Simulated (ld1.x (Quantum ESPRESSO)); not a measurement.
# Ni: generating and testing a TM potential

Do these settings give a usable potential? It is generated, then checked for transferability, scattering, ghosts and hardness.

Method: ld1.x (Quantum ESPRESSO) 7.5, PBEsol, scalar-relativistic.

**1. Starting point**

The settings as typed:

- element: nickel (Ni, Z = 28)
- type: norm-conserving Troullier–Martins (Kleinman–Bylander form)
- frozen core: [Ar]
- valence charge: 10
- reference configuration: 3d8 4s0 4p0 (charge +2)
- partial waves: 4s (bound, empty): rc 1.70 bohr; 3d (bound): rc 1.05 bohr; 4p (bound, empty): rc 1.85 bohr
- local potential: the p channel
- core correction: not asked for

The outer shells as boxes (Hund's rule for the drawing; the calculation is spin-unpolarised):

```
[Ar] core
3d [↑↓][↑↓][↑↓][↑ ][↑ ]
4s [  ]
4p [  ][  ][  ]
```

**2. Generation**

Ni.in

```
 &input
   title='Ni', zed=28., rel=1, dft='PBESOL', iswitch=3,
   config='[Ar] 3d8 4s0 4p0',
   nld=3, rlderiv=2.00, eminld=-4.0, emaxld=5.0, deld=0.02
 /
 &inputp
   pseudotype=2, tm=.true., lloc=1,
   nlcc=.false.,
   file_pseudopw='Ni.UPF', file_wfcaegen='ae.wfc', file_wfcncgen='nc.wfc', file_beta='beta', file_chi='chi'
 /
3
4S  1  0   0.00   0.00  1.70  1.70  0.0
3D  3  2   8.00   0.00  1.05  1.05  0.0
4P  2  1   0.00   0.00  1.85  1.85  0.0
 &test
   configts(1)='3d8 4s0 4p0'
 /
```

Command:

```sh
$ ld1.x < Ni.in > Ni.out
```

The output, Ni.out (without the banner and most projector matrices):

```text
     Program LD1 v.7.5
     --------------------------- All-electron run ----------------------------

     Ni
     scalar relativistic calculation

     atomic number is 28.00
     dft =PBESOL   lsd =0 sic =0 latt =0  beta=0.20 tr2=1.0E-14
     Exchange-correlation= PBESOL
                           (   1   4  10   8   0   0   0)
     mesh =1195 r(mesh) =  98.77016 a.u. xmin = -7.00 dx = 0.01250
     1 Ry =  13.60569312 eV, c = 137.03599908

     n l     nl                  e(Ry)          e(Ha)          e(eV)
     1 0     1S 1( 2.00)      -604.4636      -302.2318     -8224.1465
     2 0     2S 1( 2.00)       -73.5099       -36.7550     -1000.1531
     2 1     2P 1( 6.00)       -63.4664       -31.7332      -863.5040
     3 0     3S 1( 2.00)        -9.5855        -4.7927      -130.4168
     3 1     3P 1( 6.00)        -6.6824        -3.3412       -90.9185
     3 2     3D 1( 8.00)        -2.0829        -1.0415       -28.3394
     4 0     4S 1( 0.00)        -1.5764        -0.7882       -21.4481
     4 1     4P 1( 0.00)        -1.0877        -0.5439       -14.7993

     final scf error:  5.0E-15 reached in  40 iterations

     Etot =   -3036.518386 Ry,   -1518.259193 Ha,  -41313.937317 eV

     Ekin =    3078.423606 Ry,    1539.211803 Ha,   41884.086886 eV
     Encl =   -7253.939777 Ry,   -3626.969889 Ha,  -98694.878542 eV
     Eh   =    1261.996736 Ry,     630.998368 Ha,   17170.340310 eV
     Exc  =    -122.998950 Ry,     -61.499475 Ha,   -1673.485972 eV

     normalization and overlap integrals

     s(1S/1S) =  1.000000  <r> =   0.0541  <r2> =    0.0039  r(max) =   0.0353
     s(2S/2S) =  1.000000  <r> =   0.2451  <r2> =    0.0709  r(max) =   0.2055
     s(2P/2P) =  1.000000  <r> =   0.2154  <r2> =    0.0570  r(max) =   0.1641
     s(3S/3S) =  1.000000  <r> =   0.7414  <r2> =    0.6352  r(max) =   0.6410
     s(3P/3P) =  1.000000  <r> =   0.7796  <r2> =    0.7176  r(max) =   0.6491
     s(3D/3D) =  1.000000  <r> =   0.9678  <r2> =    1.2236  r(max) =   0.6331
     s(4S/4S) =  1.000000  <r> =   2.3442  <r2> =    6.2499  r(max) =   2.0244
     s(4P/4P) =  1.000000  <r> =   2.8358  <r2> =    9.1877  r(max) =   2.4116

     ------------------------ End of All-electron run ------------------------

     --------------------- Generating NC pseudopotential ---------------------

      Generating local pot.: lloc=1, matching radius rcloc =   1.8500

      Wfc   4S  rcut= 1.721  Using Troullier-Martins method

      Wfc   3D  rcut= 1.044  Using Troullier-Martins method

     ------------------- End of pseudopotential generation -------------------

     [... the all-electron block is printed once more ...]


     Computing logarithmic derivative in   2.01187
     Computing logarithmic derivative in   2.01187
     Computing the partial wave expansion
     R is outside the sphere for l=    0 j= 0.00
       no projector for channel:   1
     R is outside the sphere for l=    2 j= 0.00

     ---------------------- Testing the pseudopotential ----------------------

     Ni
     scalar relativistic calculation

     atomic number is 28.00   valence charge is 10.00
     dft =PBESOL   lsd =0 sic =0 latt =0  beta=0.20 tr2=1.0E-14
     mesh =1195 r(mesh) =  98.77016 xmin = -7.00 dx = 0.01250

     n l     nl             e AE (Ry)        e PS (Ry)    De AE-PS (Ry)
     3 2     3D   1( 8.00)       -2.08291       -2.08291        0.00000
     1 0     4S   1( 0.00)       -1.57641       -1.57641        0.00000
     2 1     4P   1( 0.00)       -1.08772       -1.08772       -0.00000

     eps = 3.1E-15  iter =  9

     Etot =   -3036.518386 Ry,   -1518.259193 Ha,  -41313.937317 eV
     Etotps =   -74.088869 Ry,     -37.044434 Ha,   -1008.030410 eV

     Ekin =     129.309176 Ry,      64.654588 Ha,    1759.340970 eV
     Encl =    -138.137743 Ry,     -69.068872 Ha,   -1879.459741 eV
     Ehrt =      60.984192 Ry,      30.492096 Ha,     829.732197 eV
     Ecxc =     -11.681858 Ry,      -5.840929 Ha,    -158.939777 eV
     Epseu=    -114.562635 Ry,     -57.281318 Ha,   -1558.704060 eV

     ---------------------- End of pseudopotential test ----------------------
```

Run time: 1.9 s. Hardware: 1 thread of Neoverse-V2, shared host. This counts the later configuration tests of the new file too.

All-electron and pseudo partial waves u(r) = r·R(r), from the program's wave files:

```tsv
r (bohr)	3d AE	3d PS
0.093	0.0811	0.0218
0.185	0.3211	0.1508
0.278	0.5859	0.4105
0.370	0.7898	0.7120
0.463	0.9197	0.9457
0.555	0.9815	1.0508
0.648	0.9940	1.0517
0.740	0.9736	1.0018
0.833	0.9330	0.9404
0.925	0.8818	0.8825
1.018	0.8250	0.8250
1.110	0.7672	0.7672
1.203	0.7095	0.7095
1.295	0.6543	0.6543
1.388	0.6011	0.6011
1.480	0.5515	0.5515
1.573	0.5046	0.5046
1.665	0.4614	0.4614
1.758	0.4208	0.4208
1.850	0.3837	0.3837
1.943	0.3492	0.3492
2.035	0.3177	0.3177
2.128	0.2885	0.2885
2.220	0.2620	0.2620
2.313	0.2375	0.2375
2.405	0.2154	0.2154
```

**3. Testing the new file in other configurations**

Ni.test.in

```
 &input
   title='Ni', zed=28., rel=1, dft='PBESOL', iswitch=2,
   config='[Ar] 3d8 4s0 4p0'
 /
 &test
   file_pseudo='Ni.UPF', nconf=8,
   configts(1)='3d8 4s0 4p0',
   configts(2)='3d8 4s2 4p0',
   configts(3)='3d8 4s1 4p0',
   configts(4)='3d7 4s0 4p0',
   configts(5)='3d8 4s0 4p1',
   configts(6)='3d8 4s0 4p2',
   configts(7)='3d7 4s2 4p0',
   configts(8)='3d8 4s1.5 4p0'
 /
```

Command:

```sh
$ ld1.x < Ni.test.in > Ni.test.out
```

Ni.test.out, the pseudopotential blocks, each with the warnings that came before it:

```text
     ---------------------- Testing the pseudopotential ----------------------

     Ni
     scalar relativistic calculation

     atomic number is 28.00   valence charge is 10.00
     dft =PBESOL   lsd =0 sic =0 latt =0  beta=0.20 tr2=1.0E-14
     mesh =1195 r(mesh) =  98.77016 xmin = -7.00 dx = 0.01250

     n l     nl             e AE (Ry)        e PS (Ry)    De AE-PS (Ry)
     3 2     3D   1( 8.00)       -2.08291       -2.08291        0.00000
     1 0     4S   1( 0.00)       -1.57641       -1.57641        0.00000
     2 1     4P   1( 0.00)       -1.08772       -1.08772       -0.00000

     eps = 2.2E-15  iter =  4

     Etot =   -3036.518386 Ry,   -1518.259193 Ha,  -41313.937317 eV
     Etotps =   -74.088868 Ry,     -37.044434 Ha,   -1008.030403 eV

     Ekin =     129.309177 Ry,      64.654588 Ha,    1759.340974 eV
     Encl =    -138.137743 Ry,     -69.068871 Ha,   -1879.459739 eV
     Ehrt =      60.984192 Ry,      30.492096 Ha,     829.732195 eV
     Ecxc =     -11.681858 Ry,      -5.840929 Ha,    -158.939777 eV
     Epseu=    -114.562635 Ry,     -57.281318 Ha,   -1558.704056 eV

     ---------------------- End of pseudopotential test ----------------------

     Warning: convergence not achieved
     ---------------------- Testing the pseudopotential ----------------------

     Ni
     [...]
     n l     nl             e AE (Ry)        e PS (Ry)    De AE-PS (Ry)
     3 2     3D   1( 8.00)       -0.65417       -0.66211        0.00794  !
     1 0     4S   1( 2.00)       -0.41616       -0.41751        0.00136
     2 1     4P   1( 0.00)       -0.08762       -0.08857        0.00094

     eps = 1.9E-12  iter =201

     Etot =   -3038.473244 Ry,   -1519.236622 Ha,  -41340.534517 eV
     Etotps =   -76.048590 Ry,     -38.024295 Ha,   -1034.693781 eV
     dEtot_ae =      -1.954858 Ry
     dEtot_ps =      -1.959722 Ry,   Delta E=       0.004864 Ry

     [...]
     ---------------------- End of pseudopotential test ----------------------

     Warning: convergence not achieved
     ---------------------- Testing the pseudopotential ----------------------

     Ni
     [...]
     n l     nl             e AE (Ry)        e PS (Ry)    De AE-PS (Ry)
     3 2     3D   1( 8.00)       -1.31961       -1.32541        0.00580  !
     1 0     4S   1( 1.00)       -0.96845       -0.97150        0.00306
     2 1     4P   1( 0.00)       -0.55314       -0.55546        0.00232

     eps = 8.5E-13  iter =201

     Etot =   -3037.787020 Ry,   -1518.893510 Ha,  -41331.197968 eV
     Etotps =   -75.360041 Ry,     -37.680020 Ha,   -1025.325590 eV
     dEtot_ae =      -1.268634 Ry
     dEtot_ps =      -1.271173 Ry,   Delta E=       0.002538 Ry

     [...]
     ---------------------- End of pseudopotential test ----------------------

     BEWARE! Errors in PS-KS equations
     ---------------------- Testing the pseudopotential ----------------------

     Ni
     [...]
     n l     nl             e AE (Ry)        e PS (Ry)    De AE-PS (Ry)
     3 2     3D   1( 7.00)       -3.45662       -3.54824        0.09162  !
     1 0     4S   1( 0.00)       -2.43992       -2.43104       -0.00888  !
     2 1     4P   1( 0.00)       -1.84973       -1.84505       -0.00468

     eps = 8.8E-15  iter =  7

     Etot =   -3033.766837 Ry,   -1516.883419 Ha,  -41276.500594 eV
     Etotps =   -71.294890 Ry,     -35.647445 Ha,    -970.016391 eV
     dEtot_ae =       2.751548 Ry
     dEtot_ps =       2.793978 Ry,   Delta E=      -0.042430 Ry

     [...]
     ---------------------- End of pseudopotential test ----------------------

     BEWARE! Errors in PS-KS equations
     ---------------------- Testing the pseudopotential ----------------------

     Ni
     [...]
     n l     nl             e AE (Ry)        e PS (Ry)    De AE-PS (Ry)
     3 2     3D   1( 8.00)       -1.43640       -1.44284        0.00644  !
     1 0     4S   1( 0.00)       -1.04082       -1.04367        0.00286
     2 1     4P   1( 1.00)       -0.61650       -0.61880        0.00230

     eps = 3.6E-15  iter = 12

     Etot =   -3037.367138 Ry,   -1518.683569 Ha,  -41325.485179 eV
     Etotps =   -74.939448 Ry,     -37.469724 Ha,   -1019.603133 eV
     dEtot_ae =      -0.848752 Ry
     dEtot_ps =      -0.850580 Ry,   Delta E=       0.001828 Ry

     [...]
     ---------------------- End of pseudopotential test ----------------------

     BEWARE! Errors in PS-KS equations
     ---------------------- Testing the pseudopotential ----------------------

     Ni
     [...]
     n l     nl             e AE (Ry)        e PS (Ry)    De AE-PS (Ry)
     3 2     3D   1( 8.00)       -0.91605       -0.92407        0.00802  !
     1 0     4S   1( 0.00)       -0.57760       -0.57930        0.00170
     2 1     4P   1( 2.00)       -0.20744       -0.20851        0.00107

     eps = 8.8E-15  iter = 16

     Etot =   -3037.771887 Ry,   -1518.885944 Ha,  -41330.992073 eV
     Etotps =   -75.345988 Ry,     -37.672994 Ha,   -1025.134395 eV
     dEtot_ae =      -1.253501 Ry
     dEtot_ps =      -1.257120 Ry,   Delta E=       0.003619 Ry

     [...]
     ---------------------- End of pseudopotential test ----------------------

     Warning: convergence not achieved
     ---------------------- Testing the pseudopotential ----------------------

     Ni
     [...]
     n l     nl             e AE (Ry)        e PS (Ry)    De AE-PS (Ry)
     3 2     3D   1( 7.00)       -1.76634       -1.85991        0.09357  !
     1 0     4S   1( 2.00)       -1.10409       -1.10614        0.00205
     2 1     4P   1( 0.00)       -0.64347       -0.64299       -0.00047

     eps = 1.2E-12  iter =201

     Etot =   -3037.286252 Ry,   -1518.643126 Ha,  -41324.384667 eV
     Etotps =   -74.815226 Ry,     -37.407613 Ha,   -1017.913002 eV
     dEtot_ae =      -0.767866 Ry
     dEtot_ps =      -0.726358 Ry,   Delta E=      -0.041508 Ry

     [...]
     ---------------------- End of pseudopotential test ----------------------

     Warning: convergence not achieved
     ---------------------- Testing the pseudopotential ----------------------

     Ni
     [...]
     n l     nl             e AE (Ry)        e PS (Ry)    De AE-PS (Ry)
     3 2     3D   1( 8.00)       -0.97270       -0.97977        0.00707  !
     1 0     4S   1( 1.50)       -0.68330       -0.68557        0.00228
     2 1     4P   1( 0.00)       -0.30815       -0.30984        0.00169

     eps = 3.8E-13  iter =201

     Etot =   -3038.199279 Ry,   -1519.099640 Ha,  -41336.807037 eV
     Etotps =   -75.773691 Ry,     -37.886846 Ha,   -1030.953591 eV
     dEtot_ae =      -1.680893 Ry
     dEtot_ps =      -1.684823 Ry,   Delta E=       0.003930 Ry

     [...]
     ---------------------- End of pseudopotential test ----------------------
```

3 tests gave no usable energy difference (3d7 4s0 4p0; 3d8 4s0 4p1; 3d8 4s0 4p2).

The tests as a table, with energies relative to 3d8 4s0 4p0. A star marks tests that logged a warning.

```tsv
valence configuration	charge	ΔE all-electron (eV)	error AE − PS (meV)
3d8 4s2 4p0 *	0	-26.597	+66
3d8 4s1 4p0 *	+1	-17.261	+35
3d7 4s2 4p0 *	+1	-10.447	-565
3d8 4s1.5 4p0 *	+0.5	-22.870	+53
```

**4. Logarithmic derivatives**

Taken from the files of the generation run. The phase is arctan(r·u′/u) with u = r·R, unwrapped, with energies in Ry. A pole is an energy at which the radial function vanishes at the test radius. The pseudo phase is shifted by a multiple of π to meet the all-electron one at the reference energy. Levels narrower than the energy grid can be missing from the poles. The last column is the largest difference on the grid between −1 and +1 Ry.

| channel | radius (bohr) | reference (Ry) | poles AE | poles PS | window around the reference with phases within 0.05 rad (Ry) | largest difference near zero (rad) |
| --- | --- | --- | --- | --- | --- | --- |
| s | 2.01 | -1.58 | 2.50 | 2.98 | below 4.7 | 0.014 |
| p | 2.01 | -1.09 | 3.90 | 2.61 | below 0.0 | 0.064 |
| d | 2.01 | -2.08 | -1.80 | -1.77 | -2.2 to -1.1 | 0.336 |

Phases (rad) along the scan:

```tsv
E (Ry)	d AE	d PS	p AE	p PS
-4.00	1.265	1.281	1.264	1.249
-3.52	1.223	1.244	1.230	1.217
-3.04	1.144	1.173	1.186	1.175
-2.56	0.891	0.940	1.126	1.117
-2.08	-1.130	-1.130	1.037	1.031
-1.60	-1.677	-1.651	0.896	0.893
-1.12	-1.806	-1.760	0.648	0.648
-0.64	-1.895	-1.821	0.192	0.183
-0.16	-1.989	-1.873	-0.431	-0.472
0.32	-2.117	-1.928	-0.893	-0.952
0.80	-2.328	-1.992	-1.146	-1.210
1.28	-2.722	-2.076	-1.290	-1.357
1.76	-3.363	-2.195	-1.381	-1.453
2.24	-3.923	-2.374	-1.444	-1.524
2.72	-4.230	-2.660	-1.490	-1.584
3.20	-4.396	-3.084	-1.528	-1.641
3.68	-4.497	-3.557	-1.558	-1.703
4.16	-4.564	-3.917	-1.585	-1.780
4.64	-4.614	-4.146	-1.610	-1.897
```

**5. Cutoff and ghost test in a Bessel basis**

A separate test, outside the generator: the pseudo-atom's Hamiltonian at the reference potential is diagonalised in spherical Bessel functions j_l(qr) that vanish at 20 bohr, with q² up to the cutoff.

All-electron valence levels (Ry): 4s -1.5764, 3d -2.0829, 4p -1.0877. The lowest levels of each channel (Ry) by cutoff; the last column sums, over occupied levels, occupation times the distance from the level at 400 Ry. A positive value at high cutoff is not a bound level.

```tsv
cutoff (Ry)	s #1	s #2	d #1	p #1	f #1	Σ f·Δε (mRy)
8	-28.0587	-1.5618	-0.5748	-1.0789	-0.2678	12064.9
18	-42.5149	-1.5709	-0.5760	-1.0814	-0.2678	12055.1
35	-46.1145	-1.5756	-0.5931	-1.0873	-0.2678	11918.1
55	-46.9542	-1.5763	-0.6752	-1.0876	-0.2678	11261.8
90	-47.4364	-1.5764	-1.4582	-1.0877	-0.2678	4997.8
140	-47.5715	-1.5764	-2.0318	-1.0877	-0.2678	408.2
200	-47.5919	-1.5764	-2.0823	-1.0877	-0.2678	4.4
230	-47.5931	-1.5764	-2.0826	-1.0877	-0.2678	1.9
300	-47.5962	-1.5764	-2.0828	-1.0877	-0.2678	1.0
400	-47.5970	-1.5764	-2.0829	-1.0877	-0.2678	0.0
```

The sum stays within 10 mRy from 200 Ry and within 1 mRy from 300 Ry. The sum leaves out empty levels, which can need more. Ghost test: ghost state, bound below the all-electron valence or empty levels of the same l: s at -647.6 eV.

**6. Outcome**

| quantity | value |
| --- | --- |
| cutoffs for 10 and 1 mRy, occupied levels | 200 Ry and 300 Ry |
| bound ghosts | s at -647.59 eV |
| largest test error (AE − PS) | -565 meV, for 3d7 4s2 4p0 (one of 7 tests with a warning) (3 tests unsolved) |
| largest phase difference near zero energy, channels read | 0.336 rad |

**Reading.** It has a bound ghost (s), a state that the atom doesn't have, and that rules the file out. By total energies transferability is poor: the largest error is 565 meV on 10.4 eV, for 3d7 4s2 4p0. Of the tests 3 gave no usable energy difference, which is a warning in itself. The potential is very hard: the looser tolerance needs 200 Ry. Of the channels read, d scatters worst near zero energy, by up to 0.34 rad.
